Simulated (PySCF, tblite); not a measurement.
**C4H9Cl2Ga: geometry, infrared bands and NMR shifts**

What infrared bands and NMR shifts should C4H9Cl2Ga (`C[C](C)(C)[Ga]([Cl])[Cl]`) show?

Computed with tblite 0.8.0 and PySCF 2.14.0, with density-fitted response routines of our own, on a single molecule in the gas phase. Atoms are numbered from 0 throughout.

### Step 1. Starting geometry

16 atoms, charge 0, multiplicity 1; geometry from: force field or distance geometry start.

Bonds of the start (Å): C0–C1 1.53, C1–C2 1.51, C1–C3 1.52, C1–Ga4 1.97, Ga4–Cl5 2.46, Ga4–Cl6 2.06, C0–H7 1.12, C0–H8 1.11, C0–H9 1.09, C2–H10 1.13, C2–H11 1.11, C2–H12 1.11, C3–H13 1.10, C3–H14 1.11, C3–H15 1.12.

### Step 2. Relaxing the molecule with GFN2-xTB

What the job is given:

```
{"job": {"kind": "relax", "xc": "GFN2-xTB", "basis": "xTB"}, "charge": 0, "multiplicity": 1}
C     -0.296300    -1.182600    -0.752500
C     -0.100500     0.148300    -0.030000
C     -0.024100    -0.028300     1.470500
C     -1.244600     1.043500    -0.467600
Ga     1.782900     0.445500    -0.529200
Cl     2.811700    -1.773300    -0.230700
Cl     2.787700     2.241600    -0.468600
H     -0.078800    -0.946500    -1.820300
H     -1.355900    -1.494700    -0.695400
H      0.403500    -1.956000    -0.424800
H     -1.023700     0.129400     1.969400
H      0.351900    -1.022300     1.786400
H      0.632900     0.732900     1.928900
H     -1.059300     1.457700    -1.470700
H     -1.458100     1.848200     0.267400
H     -2.137000     0.365500    -0.544200
```

Launch:

```
$ OMP_NUM_THREADS=1 python probes_run.py task.json out
```

One launch serves the whole session: the jobs run in the order shown.

Output:

```text
step      E/eV     max force
  0    -640.50404    2.275
  1    -640.72696    1.802
  2    -640.96089    1.081
  3    -641.04943    0.747
  4    -641.11838    0.754
  5    -641.15782    0.767
  6    -641.21561    0.563
  7    -641.26636    0.994
  8    -641.34691    1.276
  9    -641.41913    0.999
 10    -641.46444    0.471
 11    -641.48608    0.393
 12    -641.50343    0.421
 13    -641.52114    0.507
 14    -641.53841    0.363
 15    -641.55341    0.331
 16    -641.56749    0.280
 17    -641.58009    0.245
 18    -641.59097    0.285
 19    -641.60233    0.349
 20    -641.61547    0.310
 21    -641.63026    0.378
 22    -641.64415    0.302
 23    -641.65638    0.346
 24    -641.66888    0.356
 25    -641.68204    0.437
 26    -641.69307    0.337
 27    -641.69929    0.175
 28    -641.70315    0.183
 29    -641.70719    0.183
 30    -641.71197    0.206
 31    -641.71644    0.164
 32    -641.72009    0.169
 33    -641.72349    0.183
 34    -641.72635    0.190
 35    -641.72817    0.109
 36    -641.72946    0.104
 37    -641.73081    0.126
 38    -641.73252    0.189
 39    -641.73460    0.163
 40    -641.73570    0.060
 41    -641.73599    0.048
 42    -641.73624    0.039
 43    -641.73651    0.048
 44    -641.73678    0.040
 45    -641.73703    0.041
 46    -641.73733    0.041
 47    -641.73770    0.059
 48    -641.73813    0.057
 49    -641.73857    0.051
 50    -641.73899    0.055
 51    -641.73938    0.051
 52    -641.73977    0.049
 53    -641.74015    0.040
 54    -641.74047    0.043
 55    -641.74066    0.031
 56    -641.74076    0.020
 57    -641.74082    0.017
 58    -641.74090    0.023
 59    -641.74099    0.029
 60    -641.74111    0.034
 61    -641.74123    0.035
 62    -641.74136    0.033
 63    -641.74151    0.038
 64    -641.74166    0.031
 65    -641.74175    0.020
 66    -641.74178    0.013
 67    -641.74179    0.010
 68    -641.74180    0.009
```

Relaxation path: (not every step is listed)

```tsv
step	energy from step 0 (eV)	largest force (eV/Å)
0	0.0000	2.2750
1	-0.2229	1.8015
2	-0.4568	1.0812
3	-0.5454	0.7474
4	-0.6143	0.7539
5	-0.6538	0.7674
6	-0.7116	0.5633
7	-0.7623	0.9938
8	-0.8429	1.2758
13	-1.0171	0.5069
18	-1.0869	0.2851
23	-1.1523	0.3465
28	-1.1991	0.1834
33	-1.2194	0.1826
38	-1.2285	0.1885
43	-1.2325	0.0475
48	-1.2341	0.0569
53	-1.2361	0.0396
58	-1.2369	0.0231
63	-1.2375	0.0376
64	-1.2376	0.0305
65	-1.2377	0.0195
66	-1.2377	0.0127
67	-1.2378	0.0100
68	-1.2378	0.0094
```

Close pairs (by a distance rule), those that changed most:

```tsv
bond	before (Å)	after (Å)	change (Å)
Ga4–Cl5	2.464	2.120	-0.343
C1–Ga4	1.971	2.125	+0.154
Ga4–Cl6	2.059	2.119	+0.060
C2–H10	1.128	1.092	-0.037
C3–H15	1.123	1.091	-0.032
C0–H7	1.115	1.092	-0.023
C3–H14	1.111	1.092	-0.019
C2–H11	1.109	1.092	-0.017
```

The final coordinates are the input of the step that follows.

### Step 3. Harmonic vibrations with GFN2-xTB

What the job is given:

```
{"job": {"kind": "ir", "xc": "GFN2-xTB", "basis": "xTB"}, "charge": 0, "multiplicity": 1}
C     -0.470741    -1.318655    -0.708907
C     -0.121904    -0.022054     0.011216
C     -0.266915    -0.196197     1.520731
C     -0.967242     1.145368    -0.479973
Ga     1.913161     0.424630    -0.406590
Cl     3.396144    -1.082834    -0.563867
Cl     2.648579     2.401815    -0.609713
H     -0.414132    -1.189033    -1.791311
H     -1.482890    -1.634434    -0.450578
H      0.220272    -2.113115    -0.419742
H     -1.301228    -0.438303     1.771704
H      0.372250    -1.006305     1.877532
H      0.009328     0.721740     2.043231
H     -0.887446     1.252452    -1.563180
H     -0.639134     2.078334    -0.018030
H     -2.015702     0.985536    -0.223933
```

Output:

```text
mode    cm-1     km/mol
  1       6.9      0.03
  2      63.2      1.78
  3      71.4      1.53
  4     104.4      8.80
  5     191.1      5.41
  6     203.9      6.13
  7     222.8      0.04
  8     225.1      0.01
  9     253.2      0.60
 10     276.1      0.09
 11     339.0     54.49
 12     360.6     63.31
 13     375.0      5.95
 14     376.1      9.27
 15     484.5      1.11
 16     831.4      0.28
 17     959.9      0.47
 18     962.0      0.06
 19     964.1      0.07
 20    1021.0      1.94
 21    1021.7      2.39
 22    1157.9    149.61
 23    1223.2      5.36
 24    1229.6      6.11
 25    1395.3     10.13
 26    1396.9     10.11
 27    1415.2      2.44
 28    1469.7      0.15
 29    1471.3      0.32
 30    1472.4      0.42
 31    1483.4      6.24
 32    1488.2      6.62
 33    1489.1      9.57
 34    2976.8      5.14
 35    2977.8      6.31
 36    2979.3     23.00
 37    2982.1      5.98
 38    2982.6     10.71
 39    2985.4     36.49
 40    2988.1     80.62
 41    2989.5     58.23
 42    2992.1     46.58
```

The strongest bands and the atoms that carry them (share of the mass-weighted mode):

```tsv
cm⁻¹	km/mol	atoms
339	54.5	Cl5 32 %, Ga4 31 %, Cl6 28 %
361	63.3	Ga4 40 %, Cl6 30 %, Cl5 26 %
1158	149.6	C1 31 %
2979	23.0	H9 41 %, H8 16 %, H15 12 %, H11 11 %
2985	36.5	H15 19 %, H11 18 %, H14 18 %, H12 16 %
2988	80.6	H13 36 %, H10 28 %, H7 18 %
2990	58.2	H8 51 %, H9 15 %, H14 14 %
2992	46.6	H15 52 %, H14 18 %, H13 16 %
```

### Step 4. NMR shieldings: PBE0/pcSseg-1

Same as in step 3 but for these lines:

```diff
@@ -1,2 +1,2 @@
-{"job": {"kind": "ir", "xc": "GFN2-xTB", "basis": "xTB"}, "charge": 0, "multiplicity": 1}
+{"job": {"kind": "nmr", "xc": "PBE0", "basis": "pcSseg-1"}, "charge": 0, "multiplicity": 1}
 C     -0.470741    -1.318655    -0.708907
```

With the program's defaults for keys left out, this is: GIAO PBE0/pcSseg-1 NMR shielding, non-relativistic, gas phase.

Output:

```text
coarse grid: 63016 points
cycle   1  E = -3002.0622186328  dE = -6.667e-02  |g| = 1.104e+00  |ddm| = 3.616e+00
cycle   2  E = -3001.9401356323  dE =  1.221e-01  |g| = 1.412e+00  |ddm| = 1.716e+00
cycle   3  E = -3002.2050674542  dE = -2.649e-01  |g| = 1.007e-01  |ddm| = 1.143e+00
cycle   4  E = -3002.2067943174  dE = -1.727e-03  |g| = 4.260e-02  |ddm| = 1.463e-01
cycle   5  E = -3002.2072291555  dE = -4.348e-04  |g| = 9.301e-03  |ddm| = 4.574e-02
cycle   6  E = -3002.2072487495  dE = -1.959e-05  |g| = 2.862e-03  |ddm| = 1.241e-02
cycle   7  E = -3002.2072508742  dE = -2.125e-06  |g| = 8.159e-04  |ddm| = 3.676e-03
final grid: 129968 points
cycle   8  E = -3002.2072447006  dE =  4.906e-08  |g| = 1.034e-03  |ddm| = 2.521e-03
cycle   9  E = -3002.2072444103  dE =  2.903e-07  |g| = 1.453e-03  |ddm| = 2.701e-03
cycle  10  E = -3002.2072449765  dE = -5.662e-07  |g| = 1.650e-04  |ddm| = 1.647e-03
cycle  11  E = -3002.2072449826  dE = -6.094e-09  |g| = 1.212e-05  |ddm| = 1.510e-04
cycle  12  E = -3002.2072449827  dE = -3.593e-11  |g| = 3.128e-06  |ddm| = 1.489e-05
converged SCF energy = -3002.2072449827

GIAO shielding tensors (ppm)
atom      isotropic    diamagn.    paramagn.     s11        s22        s33       span
  0 C      155.445     247.665     -92.220    139.954    143.564    182.817     42.863
  1 C      128.586     247.473    -118.887    105.990    113.737    166.032     60.042
  2 C      156.725     247.580     -90.855    139.682    146.017    184.476     44.794
  3 C      155.084     247.586     -92.502    140.088    143.053    182.112     42.024
  4 Ga    1343.019    2640.593   -1297.575   1188.078   1361.547   1479.431    291.352
  5 Cl     867.827    1149.005    -281.178    649.363    957.789    996.330    346.967
  6 Cl     865.009    1148.994    -283.985    643.736    957.692    993.600    349.864
  7 H       30.143      30.765      -0.622     26.197     28.194     36.038      9.841
  8 H       30.631      30.678      -0.047     27.060     27.772     37.060     10.000
  9 H       29.625      30.758      -1.134     24.492     29.747     34.636     10.144
 10 H       30.703      30.616       0.087     27.306     27.605     37.200      9.894
 11 H       29.964      30.631      -0.667     25.242     29.139     35.509     10.267
 12 H       30.043      30.628      -0.585     25.465     28.894     35.768     10.304
 13 H       30.087      30.763      -0.676     26.099     28.292     35.872      9.773
 14 H       29.664      30.754      -1.090     24.691     29.546     34.754     10.063
 15 H       30.616      30.665      -0.050     26.982     27.825     37.040     10.057
```

Wall time 1.8 min (1 thread of Intel Xeon at 2.50GHz, shared host); peak memory 0.85 GiB.

Shifts follow as δ = σ(reference) − σ, with reference shieldings (ppm) from runs at the same level and on the same kind of geometry: ¹H TMS 31.72, ¹³C TMS 186.9, ³⁵Cl HCl 950. The references are single molecules in the gas phase. Atoms listed in one row are averaged.

```tsv
atoms	environment	σ (ppm)	δ (ppm)
C1	fully substituted sp3 carbon bonded to Ga	128.6	58.3
C0, C2, C3	methyl carbon	155.8	31.2
H7, H8, H9, H10, H11 and 4 more	hydrogen on a methyl carbon	30.16	1.55
Ga4	Ga bonded to C, 2 Cl	1343	–
Cl5, Cl6	chlorine bonded to Ga	866	83
```

Charges from the same density, by scheme (e):

```tsv
atoms	Mulliken	IAO	Hirshfeld	ESP fit
C0, C2, C3	-0.16	-0.41	-0.12	-0.44
C1	-0.84	-0.14	-0.04	0.49
Ga4	0.99	0.71	0.46	0.49
Cl5, Cl6	-0.38	-0.30	-0.20	-0.27
```

Mayer bond orders: C0–C1 1.00, C1–C2 1.01, C1–C3 1.00, C1–Ga4 0.79, Ga4–Cl5 0.94, Ga4–Cl6 0.94.

### Step 5. Summary of results

| quantity | value |
| --- | --- |
| strongest single infrared mode (GFN2-xTB) | 1158 cm⁻¹, 150 km/mol |
| zero-point energy (GFN2-xTB) | 75.6 kcal/mol |
| ¹³C shifts against TMS (PBE0/pcSseg-1, means over atoms taken as alike) | 58.3, 31.2 ppm |
| ¹H shifts against TMS (PBE0/pcSseg-1, means over atoms taken as alike) | 1.55 ppm |
| ³⁵Cl shifts against HCl (PBE0/pcSseg-1, means over atoms taken as alike) | 83 ppm |
| shieldings of Ga (PBE0/pcSseg-1) | Ga4 1343.0 ppm |

In words: The optimisation took 68 steps and gained 1.238 eV; among the close pairs (by a distance rule), Ga4–Cl5 changed most, from 2.464 to 2.120 Å. All 42 modes are real, so the xTB geometry is a minimum. The strongest single mode, at 1158 cm⁻¹, is spread over many atoms; the largest shares are those of C1. Unscaled tight-binding wavenumbers are off by several per cent, some by more. Its intensities can rank the bands wrongly. At PBE0/pcSseg-1: The largest span, 348 ppm, is at Cl5, Cl6, where the paramagnetic term is -283 ppm. Spin-orbit coupling is left out, which matters for shieldings and couplings at and beside the heavy atoms.
